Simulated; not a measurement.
# CsHS: a trial structure relaxed, part 2 of 4

Where does CsHS go from the start given, ZrSiTe type (P4/nmm, No. 129)?

DFT PBEsol, scalar-relativistic, plane waves, PAW. The steps go on from the part before.

**3. Rough relaxation on the coarse mesh (candidate A)**

input.yaml

```yaml
crystal:
  lattice:
    - [3.9281200703, 0.0, 0.0]
    - [0.0, 3.9281200703, 0.0]
    - [0.0, 0.0, 10.101305141]
  atoms:
    - { symbol: Cs, position: [0.0, 0.0, 0.5] }
    - { symbol: Cs, position: [0.5, 0.5, 0.5] }
    - { symbol: H, position: [0.5, 0.0, 0.7238] }
    - { symbol: H, position: [0.0, 0.5, 0.2762] }
    - { symbol: S, position: [0.5, 0.0, 0.1399] }
    - { symbol: S, position: [0.0, 0.5, 0.8601] }
basis:
  ecutwfc: 420
kpoints:
  mp_grid: { grid: [4, 4, 2] }
hamiltonian:
  xc: pbesol
scf:
  occupations: { method: gaussian, width: 0.1 }
  lower_state_search: "off"
output:
  forces: true
  stress: true
  eigenvalues: true
relax:
  adjacent_minimum: "off"
  f_tol: 0.04
  max_steps: 70
  cell: { stress_tol: 0.4 }
```

The run is started by

```bash
dft run input.yaml --threads 1 --pin off --max-ram 2560MiB --backend cpu --events-out ev --progress --plain --runs-dir out
```

Standard output:

```text
Warning: RAYON_NUM_THREADS=1 ignored (pool sized by the plan → 1); use --threads N
Engine: dft, aarch64-unknown-linux-gnu
Pseudopotentials: kind: paw
Pseudopotential: Cs, paw, valence charge 9, recommended cutoff 420 eV (normal), Cs.paw
Pseudopotential: H, paw, valence charge 1, recommended cutoff 420 eV (normal), H.paw
Pseudopotential: S, paw, valence charge 6, recommended cutoff 420 eV (normal), S.paw
Functional definition: PBEsol
  exchange = pbesol_x
  correlation = pbesol_c
Crystal: 6 atoms, lattice volume = 155.864 Å³
Basis set: ecut = 420 eV, 3057 PW (Γ), exchange–correlation on 54×54×144 points (8 copies of the dense FFT grid, shifted against one another)
Bands: 22, of which v1, the nominal top of the filled ones, is band 16 counted from 1 (15 counted from 0)
Symmetry: 16 space group operations
Space group: P4/nmm (ITA 129), of the structure as read, at distance tolerance 5.4e-5 Å
k-points: 12 of 32
Non-local potential: Cs, projectors of the file, l = 0: 3, l = 1: 2, l = 2: 2, l = 3: 2
Non-local potential: H, projectors of the file, l = 0: 2, l = 1: 1
Non-local potential: S, projectors of the file, l = 0: 2, l = 1: 2, l = 2: 2
PAW form: soft (Blöchl's): semilocal exchange-correlation on the pseudo side does not see the compensation charge
PAW frozen core: Cs, regenerated for the run's functional, and the local potential with it (the file was generated under x = pbe(κ = 0.804, μ = 0.2195149727645171), c = pbe(β = 0.06672455060314922))
PAW frozen core: S, regenerated for the run's functional, and the local potential with it (the file was generated under x = pbe(κ = 0.804, μ = 0.2195149727645171), c = pbe(β = 0.06672455060314922))
PAW one-centre angular grid: Cs, 194 points (default); XC on 64 Gauss nodes
PAW one-centre angular grid: H, 110 points (default); XC on 64 Gauss nodes
PAW one-centre angular grid: S, 110 points (default); XC on 64 Gauss nodes
Initial density: superposition of atomic densities (neutral atoms: chi_scale 0, normalization atom), corrected by the library's trained network
Initial wavefunctions: pseudopotential atomic-orbital guess
Functional: x = pbesol(κ = 0.804, μ = 0.12345679012345678), c = pbesol(β = 0.046)
SCF iter   1: F=—  HF=-12972.442965 eV  |F-HF|=—  |Δ(HF+E_count)|=         —  Δρ=9.05e-2  dr2=7.62e1  ethr=1.77e-3  ⟨swp⟩=8.1  Hψ=1554  notcnv=0
preconditioner: auto → Resta (q_TF=auto, 2.096 Å⁻¹)  ε∞=3.7  [insulator: Δε(μ)=0.419 eV  Ē_g=9.541 eV  σ=0.100 eV  W_gap=1.00  n_scr=26 (ndim 8)  ℏωp=15.7 eV  f_vac=0.019  D(μ)=0.02/eV (n_scr^D=0)  ε∞_Penn≈3.7]
SCF iter   2: F=—  HF=-12965.766607 eV  |F-HF|=—  |Δ(HF+E_count)|=    6.68e0  Δρ=7.59e-2  dr2=2.75e1  ethr=1.77e-3  ⟨swp⟩=5.3  Hψ=793  notcnv=0  defer=15
preconditioner: auto → LDOS  [metal: Δε(μ)=0.008 eV  Ē_g=8.629 eV  σ=0.100 eV  W_gap=0.04  n_scr=26 (ndim 8)  ℏωp=15.7 eV  f_vac=0.032  D(μ)=11.32/eV (n_scr^D=118)  β→1.0]
SCF iter   3: F=—  HF=-12961.913351 eV  |F-HF|=—  |Δ(HF+E_count)|=    3.85e0  Δρ=2.55e-2  dr2=3.03e0  ethr=1.77e-3  ⟨swp⟩=4.4  Hψ=687  notcnv=0  defer=11
SCF iter   4: F=—  HF=-12961.282170 eV  |F-HF|=—  |Δ(HF+E_count)|=   6.31e-1  Δρ=1.25e-2  dr2=4.79e-1  ethr=1.77e-3  ⟨swp⟩=6.2  Hψ=689  notcnv=0
SCF iter   5: F=—  HF=-12961.225889 eV  |F-HF|=—  |Δ(HF+E_count)|=   5.63e-2  Δρ=2.69e-3  dr2=3.19e-2  ethr=1.50e-3  ⟨swp⟩=2.2  Hψ=416  notcnv=0
SCF iter   6: F=—  HF=-12961.224710 eV  |F-HF|=—  |Δ(HF+E_count)|=   1.18e-3  Δρ=1.07e-3  dr2=3.06e-3  ethr=9.97e-5  ⟨swp⟩=2.1  Hψ=345  notcnv=0
SCF iter   7: F=—  HF=-12961.225084 eV  |F-HF|=—  |Δ(HF+E_count)|=   3.75e-4  Δρ=7.09e-4  dr2=2.80e-3  ethr=9.56e-6  ⟨swp⟩=2.0  Hψ=347  notcnv=0
SCF iter   8: F=—  HF=-12961.224526 eV  |F-HF|=—  |Δ(HF+E_count)|=   5.59e-4  Δρ=2.69e-4  dr2=2.90e-4  ethr=8.76e-6  ⟨swp⟩=1.5  Hψ=270  notcnv=0
SCF iter   9: F=—  HF=-12961.224469 eV  |F-HF|=—  |Δ(HF+E_count)|=   5.69e-5  Δρ=4.30e-5  dr2=6.52e-6  ethr=9.05e-7  ⟨swp⟩=2.2  Hψ=348  notcnv=0
SCF iter  10: F=—  HF=-12961.224495 eV  |F-HF|=—  |Δ(HF+E_count)|=   2.62e-5  Δρ=1.60e-5  dr2=1.46e-6  ethr=2.04e-8  ⟨swp⟩=2.2  Hψ=409  notcnv=0
SCF iter  11: F=-12961.224495 eV  HF=-12961.224495 eV  |F-HF|=1.16e-9  |Δ(HF+E_count)|=   1.66e-7  Δρ=2.49e-6  dr2=8.84e-9  ethr=3.13e-10  ⟨swp⟩=6.8  Hψ=1415  notcnv=0
SCF 1 converged in 11 iterations: F = -12961.224495 eV  dr2 = 8.84e-9
relax step   1: F+E_penalty+E_count = -12961.22449464 eV  Δ(F+E_penalty+E_count) = +0.000e0 eV  max|allowed force component| = 9.364e-1 eV/Å  Δτ_max = 0.0000 Å  P = +9.583 GPa  Ω = 155.864 Å³  (11 SCF iters, dr2 threshold 1.00e-7 eV, accepted)
[... from here on, the SCF cycles and remarks between the steps are left out ...]
relax step   2: F+E_penalty+E_count = -12963.25369302 eV  Δ(F+E_penalty+E_count) = -2.029e0 eV  max|allowed force component| = 9.809e-1 eV/Å  Δτ_max = 0.0827 Å  P = +4.295 GPa  Ω = 166.264 Å³  energy of the carried Pulay correction = -1.219e-3 eV  (8 SCF iters, dr2 threshold 6.00e-7 eV, accepted)
relax step   3: F+E_penalty+E_count = -12964.64045305 eV  Δ(F+E_penalty+E_count) = -1.387e0 eV  max|allowed force component| = 1.002e0 eV/Å  Δτ_max = 0.1211 Å  P = +2.590 GPa  Ω = 168.682 Å³  energy of the carried Pulay correction = -1.491e-3 eV  (8 SCF iters, dr2 threshold 6.00e-7 eV, accepted)
relax step   4: F+E_penalty+E_count = -12965.71564537 eV  Δ(F+E_penalty+E_count) = -1.075e0 eV  max|allowed force component| = 9.447e-1 eV/Å  Δτ_max = 0.1509 Å  P = +1.966 GPa  Ω = 168.946 Å³  energy of the carried Pulay correction = -1.521e-3 eV  (8 SCF iters, dr2 threshold 6.00e-7 eV, accepted)
relax step   5: F+E_penalty+E_count = -12966.52505625 eV  Δ(F+E_penalty+E_count) = -8.094e-1 eV  max|allowed force component| = 6.134e-1 eV/Å  Δτ_max = 0.1968 Å  P = +1.634 GPa  Ω = 169.315 Å³  energy of the carried Pulay correction = -1.562e-3 eV  (8 SCF iters, dr2 threshold 6.00e-7 eV, accepted)
relax step   6: F+E_penalty+E_count = -12966.94678382 eV  Δ(F+E_penalty+E_count) = -4.217e-1 eV  max|allowed force component| = 2.720e-1 eV/Å  Δτ_max = 0.0694 Å  P = +0.618 GPa  Ω = 176.154 Å³  energy of the carried Pulay correction = -2.308e-3 eV  (7 SCF iters, dr2 threshold 6.00e-7 eV, accepted)
relax step   7: F+E_penalty+E_count = -12967.20941514 eV  Δ(F+E_penalty+E_count) = -2.626e-1 eV  max|allowed force component| = 1.675e-1 eV/Å  Δτ_max = 0.0892 Å  P = +0.073 GPa  Ω = 178.063 Å³  energy of the carried Pulay correction = -2.510e-3 eV  (7 SCF iters, dr2 threshold 6.00e-7 eV, accepted)
relax step   8: F+E_penalty+E_count = -12967.58318499 eV  Δ(F+E_penalty+E_count) = -3.738e-1 eV  max|allowed force component| = 5.410e-1 eV/Å  Δτ_max = 0.0812 Å  P = -0.290 GPa  Ω = 173.037 Å³  energy of the carried Pulay correction = -1.971e-3 eV  (7 SCF iters, dr2 threshold 6.00e-7 eV, accepted)
relax step   9: F+E_penalty+E_count = -12968.28499838 eV  Δ(F+E_penalty+E_count) = -7.018e-1 eV  max|allowed force component| = 1.125e0 eV/Å  Δτ_max = 0.0962 Å  P = -0.785 GPa  Ω = 165.480 Å³  energy of the carried Pulay correction = -1.130e-3 eV  (7 SCF iters, dr2 threshold 6.00e-7 eV, accepted)
relax step  10: F+E_penalty+E_count = -12969.43188691 eV  Δ(F+E_penalty+E_count) = -1.147e0 eV  max|allowed force component| = 1.957e0 eV/Å  Δτ_max = 0.0996 Å  P = -1.253 GPa  Ω = 156.521 Å³  energy of the carried Pulay correction = -7.931e-5 eV  (7 SCF iters, dr2 threshold 6.00e-7 eV, accepted)
relax step  11: F+E_penalty+E_count = -12970.95905024 eV  Δ(F+E_penalty+E_count) = -1.527e0 eV  max|allowed force component| = 2.954e0 eV/Å  Δτ_max = 0.0968 Å  P = -1.155 GPa  Ω = 146.427 Å³  energy of the carried Pulay correction = +1.179e-3 eV  (7 SCF iters, dr2 threshold 6.00e-7 eV, accepted)
relax step  12: F+E_penalty+E_count = -12972.84413738 eV  Δ(F+E_penalty+E_count) = -1.885e0 eV  max|allowed force component| = 3.978e0 eV/Å  Δτ_max = 0.1113 Å  P = +0.073 GPa  Ω = 135.857 Å³  energy of the carried Pulay correction = +2.590e-3 eV  (6 SCF iters, dr2 threshold 6.00e-7 eV, accepted)
relax step  13: F+E_penalty+E_count = -12974.77395787 eV  Δ(F+E_penalty+E_count) = -1.930e0 eV  max|allowed force component| = 4.053e0 eV/Å  Δτ_max = 0.1284 Å  P = +3.800 GPa  Ω = 125.234 Å³  energy of the carried Pulay correction = +4.115e-3 eV  (6 SCF iters, dr2 threshold 6.00e-7 eV, accepted)
relax step  14: F+E_penalty+E_count = -12975.60144735 eV  Δ(F+E_penalty+E_count) = -8.275e-1 eV  max|allowed force component| = 1.213e0 eV/Å  Δτ_max = 0.1953 Å  P = +10.142 GPa  Ω = 119.332 Å³  energy of the carried Pulay correction = +5.014e-3 eV  (6 SCF iters, dr2 threshold 6.00e-7 eV, accepted)
relax step  15: F+E_penalty+E_count = -12976.20970819 eV  Δ(F+E_penalty+E_count) = -6.083e-1 eV  max|allowed force component| = 9.081e-1 eV/Å  Δτ_max = 0.0845 Å  P = +2.322 GPa  Ω = 135.194 Å³  energy of the carried Pulay correction = +2.682e-3 eV  (5 SCF iters, dr2 threshold 6.00e-7 eV, accepted)
relax step  16: F+E_penalty+E_count = -12976.34644909 eV  Δ(F+E_penalty+E_count) = -1.367e-1 eV  max|allowed force component| = 2.700e-1 eV/Å  Δτ_max = 0.0604 Å  P = +0.910 GPa  Ω = 142.385 Å³  energy of the carried Pulay correction = +1.706e-3 eV  (6 SCF iters, dr2 threshold 6.00e-7 eV, accepted)
relax step  17: F+E_penalty+E_count = -12976.31363498 eV  Δ(F+E_penalty+E_count) = +3.281e-2 eV  max|allowed force component| = 6.303e-1 eV/Å  Δτ_max = 0.1988 Å  P = +0.156 GPa  Ω = 147.377 Å³  energy of the carried Pulay correction = +1.057e-3 eV  (6 SCF iters, dr2 threshold 6.00e-7 eV, rejected (line search))
relax step  18: F+E_penalty+E_count = -12976.36848939 eV  Δ(F+E_penalty+E_count) = -2.204e-2 eV  max|allowed force component| = 1.490e-1 eV/Å  Δτ_max = 0.0950 Å  P = -0.126 GPa  Ω = 145.306 Å³  energy of the carried Pulay correction = +1.324e-3 eV  (7 SCF iters, accepted)
relax step  19: F+E_penalty+E_count = -12976.37922996 eV  Δ(F+E_penalty+E_count) = -1.074e-2 eV  max|allowed force component| = 7.708e-2 eV/Å  Δτ_max = 0.0992 Å  P = -0.204 GPa  Ω = 144.768 Å³  energy of the carried Pulay correction = +1.394e-3 eV  (5 SCF iters, dr2 threshold 6.00e-7 eV, accepted)
relax step  20: F+E_penalty+E_count = -12976.39196020 eV  Δ(F+E_penalty+E_count) = -1.273e-2 eV  max|allowed force component| = 5.748e-2 eV/Å  Δτ_max = 0.1442 Å  P = -0.043 GPa  Ω = 142.706 Å³  energy of the carried Pulay correction = +1.664e-3 eV  (6 SCF iters, dr2 threshold 3.71e-7 eV, accepted)
relax step  21: F+E_penalty+E_count = -12976.40246335 eV  Δ(F+E_penalty+E_count) = -1.050e-2 eV  max|allowed force component| = 2.828e-2 eV/Å  Δτ_max = 0.1946 Å  P = +0.090 GPa  Ω = 140.494 Å³  energy of the carried Pulay correction = +1.958e-3 eV  (6 SCF iters, dr2 threshold 2.07e-7 eV, accepted)
relax step  22: F+E_penalty+E_count = -12976.40573365 eV  Δ(F+E_penalty+E_count) = -3.270e-3 eV  max|allowed force component| = 1.346e-2 eV/Å  Δτ_max = 0.1711 Å  P = +0.108 GPa  Ω = 139.318 Å³  energy of the carried Pulay correction = +2.117e-3 eV  (7 SCF iters, accepted)
relax step  23: F+E_penalty+E_count = -12976.94600671 eV  Δ(F+E_penalty+E_count) = -5.403e-1 eV  max|allowed force component| = 1.125e-1 eV/Å  Δτ_max = 0.0000 Å  P = +2.216 GPa  Ω = 139.318 Å³  stress off target by 3.40e0 GPa  SCF on the basis re-selected at this cell (its energy is not comparable with the rows above)  (6 SCF iters)
relax step  24: F+E_penalty+E_count = -12977.05571749 eV  Δ(F+E_penalty+E_count) = -1.097e-1 eV  max|allowed force component| = 3.537e-1 eV/Å  Δτ_max = 0.0866 Å  P = +1.087 GPa  Ω = 145.802 Å³  energy of the carried Pulay correction = -1.282e-3 eV  (5 SCF iters, dr2 threshold 6.00e-7 eV, accepted)
relax step  25: F+E_penalty+E_count = -12977.14418071 eV  Δ(F+E_penalty+E_count) = -8.846e-2 eV  max|allowed force component| = 2.500e-1 eV/Å  Δτ_max = 0.0425 Å  P = +0.221 GPa  Ω = 154.443 Å³  energy of the carried Pulay correction = -2.949e-3 eV  (5 SCF iters, dr2 threshold 6.00e-7 eV, accepted)
relax step  26: F+E_penalty+E_count = -12977.15992891 eV  Δ(F+E_penalty+E_count) = -1.575e-2 eV  max|allowed force component| = 2.262e-2 eV/Å  Δτ_max = 0.0380 Å  P = -0.008 GPa  Ω = 159.727 Å³  energy of the carried Pulay correction = -3.934e-3 eV  (5 SCF iters, dr2 threshold 6.00e-7 eV, accepted)
relax step  27: F+E_penalty+E_count = -12977.16063300 eV  Δ(F+E_penalty+E_count) = -7.041e-4 eV  max|allowed force component| = 1.166e-2 eV/Å  Δτ_max = 0.0659 Å  P = +0.034 GPa  Ω = 159.729 Å³  energy of the carried Pulay correction = -3.939e-3 eV  (7 SCF iters, accepted)
relax step  28: F+E_penalty+E_count = -12977.16026302 eV  Δ(F+E_penalty+E_count) = +3.700e-4 eV  max|allowed force component| = 3.595e-2 eV/Å  Δτ_max = 0.1954 Å  P = -0.062 GPa  Ω = 162.400 Å³  energy of the carried Pulay correction = -4.312e-3 eV  (7 SCF iters, accepted)
relax step  29: F+E_penalty+E_count = -12977.16802932 eV  Δ(F+E_penalty+E_count) = -7.766e-3 eV  max|allowed force component| = 3.123e-2 eV/Å  Δτ_max = 0.0000 Å  P = -0.022 GPa  Ω = 162.400 Å³  stress off target by 1.86e-1 GPa  SCF on the basis re-selected at this cell (its energy is not comparable with the rows above)  (5 SCF iters)
basis re-selected at this cell: Δ(F+E_penalty+E_count) = -7.766e-3 eV, ΔP = +0.040 GPa vs the last step (what re-selecting the basis moved, of the pressure what is left beyond the Pulay correction that the steps carried, after the strain that the cell walked since its last selection, with what the two solves' SCF thresholds leave and, on support functions, any second-order correction that the steps lacked; it is no measure of the basis error at this ecutwfc). The dense FFT grid was sized anew with the basis: this SCF ran on 45×45×30 points, the steps before it on 40×40×30, so part of this shift can come from that change (see relax.cell in the input reference). This SCF's stress stands 1.86e-1 GPa from its target on what of the cell is left free (relax.cell.stress_tol is 4.00e-1 GPa) and its largest allowed force component is 3.12e-2 eV/Å (relax.f_tol is 4.00e-2 eV/Å): within both
SCF converged after 5 iterations
Free energy (F): -12977.168029 eV
Harris-Foulkes:  -12977.168029 eV  (|F-HF|=1.49e-10)
Internal energy: -12977.168029 eV  (E = F + TS)
E sigma→0 (E₀):  -12977.168029 eV
Fermi energy:    4.576579 eV
--- Per-component energies (eV) ---
  E_band       = -130.898882
  E_kinetic    = 525.913039
  E_local      = -764.016479  (includes V_loc(G=0)·N_el)
  E_nonlocal   = 122.596374
  E_hartree    = 245.141903
  E_xc         = -556.097327
  E_vxc        = -450.997444  (∫ρ·V_xc dr)
  E_paw        = -11136.393831  (= ΣΔE_a)
  E_vpaw       = -54.675871  (= ΣTr[D̂ρ^β])
  E_aug_tail   = -0.002372  (compensation charges beyond the density's cutoff)
  E_ewald      = -1414.721555
  E_core_change = 0.412219  (= ΣΔE_core)
  E_smearing   = -0.000000  (= −TS)
  E_closure    = 0.000000  (closes the sum)
  Σ components = -12977.168029   (vs F -12977.168029, Δ=0.00e0)
--- Forces (eV/Å), atoms counted from 1 ---
  atom   1  Cs     0.00000000     0.00000000     0.00000000
  atom   2  Cs    -0.00000000     0.00000000     0.00000000
  atom   3  H      0.00000000     0.00000000    -0.02160645
  atom   4  H     -0.00000000     0.00000000     0.02160645
  atom   5  S      0.00000000     0.00000000     0.03123362
  atom   6  S      0.00000000     0.00000000    -0.03123362
  max |Σ_I F_I| component: 0.00e0 eV/Å
--- Stress (GPa, compression-positive) ---
        0.059827       0.000000       0.000000
        0.000000       0.059827       0.000000
        0.000000       0.000000      -0.186058
  P = ⅓ Tr σ = -0.0221 GPa (-0.221 kbar)
--- Band table (eV; the first three rows and the last of 12) ---
  k-point 0: bands = ["-17.3244", "-17.2455", "-8.2744", "-8.1957", "-4.4827", "-4.4827", "-3.9699", "-3.9699", "-3.8358", "-3.6694", "-0.0010", "0.0742", "2.8315", "2.8315", "3.2915", "3.2915", "5.8547", "6.2933", "6.9513", "7.1855", "7.7458", "9.8222"]
  k-point 1: bands = ["-17.2651", "-17.1932", "-8.1576", "-7.9498", "-4.3307", "-4.3144", "-4.3144", "-4.2748", "-3.8651", "-3.8651", "-1.4941", "-1.4308", "2.2582", "2.2582", "3.1805", "3.1805", "8.2120", "9.1601", "9.5464", "10.1889", "10.1889", "10.3654"]
  k-point 2: bands = ["-17.3122", "-17.2564", "-8.2913", "-8.2389", "-4.4125", "-4.3239", "-4.0504", "-3.9599", "-3.8059", "-3.6875", "-0.0114", "0.0430", "2.6252", "2.8729", "2.8908", "3.1834", "6.1476", "6.5085", "7.4992", "7.7252", "7.9705", "9.9958"]
  k-point 11: bands = ["-17.2276", "-17.2276", "-8.0213", "-8.0213", "-4.6147", "-4.6147", "-4.4652", "-4.4652", "-3.7984", "-3.7984", "-0.8219", "-0.8219", "2.8292", "2.8292", "3.2942", "3.2942", "7.4120", "7.4120", "7.7839", "7.7839", "8.9541", "8.9541"]
--- Relaxed structure (27 steps of the walk, 26 accepted, 2 SCFs on fresh bases) ---
  F+E_penalty+E_count = -12977.16802932 eV   max|allowed force component| = 3.123e-2 eV/Å   (the final SCF, on the basis selected at the relaxed cell)
  cell:  # Å, volume = 162.3995 Å³
    - [6.209823857165671, -8.785967469237967e-34, 0.0]
    - [-3.127804419048717e-33, 6.209823857165671, 0.0]
    - [0.0, 0.0, 4.211396690288303]
  atoms:
    - { symbol: Cs, position: [-2.3726624210618498e-35, -4.1994907898219077e-35, 0.5] }
    - { symbol: Cs, position: [0.5, 0.5, 0.5] }
    - { symbol: H, position: [0.5, 1.2313186296807978e-35, 0.7663966629702184] }
    - { symbol: H, position: [-3.568469917223018e-35, 0.5, 0.23360333702978192] }
    - { symbol: S, position: [0.5, 2.7491203365199848e-36, 0.08633881644712531] }
    - { symbol: S, position: [4.80218255590514e-35, 0.5, 0.9136611835528747] }
```

It took 1.8 min on 1 thread of Arm Neoverse V1, shared host; peak memory 0.39 GiB.

Step by step:

```
step  energy from step 1 (eV/cell)  largest force component (eV/Å)  pressure (GPa)  volume (Å³)
   1                        0.0000                          0.9364            9.58       155.86
   2                       -2.0292                          0.9809            4.30       166.26
   3                       -3.4160                          1.0024            2.59       168.68
   4                       -4.4911                          0.9447            1.97       168.95
   5                       -5.3006                          0.6134            1.63       169.32
   6                       -5.7223                          0.2720            0.62       176.15
   7                       -5.9849                          0.1675            0.07       178.06
   8                       -6.3587                          0.5410           -0.29       173.04
   9                       -7.0605                          1.1248           -0.79       165.48
  10                       -8.2074                          1.9566           -1.25       156.52
  11                       -9.7346                          2.9538           -1.15       146.43
  12                      -11.6196                          3.9784            0.07       135.86
  13                      -13.5495                          4.0534            3.80       125.23
  14                      -14.3770                          1.2129           10.14       119.33
  15                      -14.9852                          0.9081            2.32       135.19
  16                      -15.1220                          0.2700            0.91       142.39
  17                      -15.0891                          0.6303            0.16       147.38
  18                      -15.1440                          0.1490           -0.13       145.31
  19                      -15.1547                          0.0771           -0.20       144.77
  20                      -15.1675                          0.0575           -0.04       142.71
  21                      -15.1780                          0.0283            0.09       140.49
  22                      -15.1812                          0.0135            0.11       139.32
  23                      -15.7215                          0.1125            2.22       139.32
  24                      -15.8312                          0.3537            1.09       145.80
  25                      -15.9197                          0.2500            0.22       154.44
  26                      -15.9354                          0.0226           -0.01       159.73
  27                      -15.9361                          0.0117            0.03       159.73
  28                      -15.9358                          0.0360           -0.06       162.40
  29                      -15.9435                          0.0312           -0.02       162.40
```

Step 1 is the start. Steps 23, 29 each repeat the geometry before them on a plane-wave basis chosen anew, so the energy can jump there without any move. Step 17 was tried and not accepted.

|  | before | after | change |
| --- | --- | --- | --- |
| a (Å) | 3.928 | 6.210 | +58.1 % |
| b (Å) | 3.928 | 6.210 | +58.1 % |
| c (Å) | 10.101 | 4.211 | -58.3 % |
| volume (Å³/atom) | 25.98 | 27.07 | +4.2 % |
| shortest distance (Å) | 2.778 | 1.347 | -51.5 % |
| space group (0.01 Å) | P4/nmm | P4/nmm | same |

The run keeps the 16 symmetry operations of the start, so it could not have lowered the symmetry.

[end of part 2 of 4]
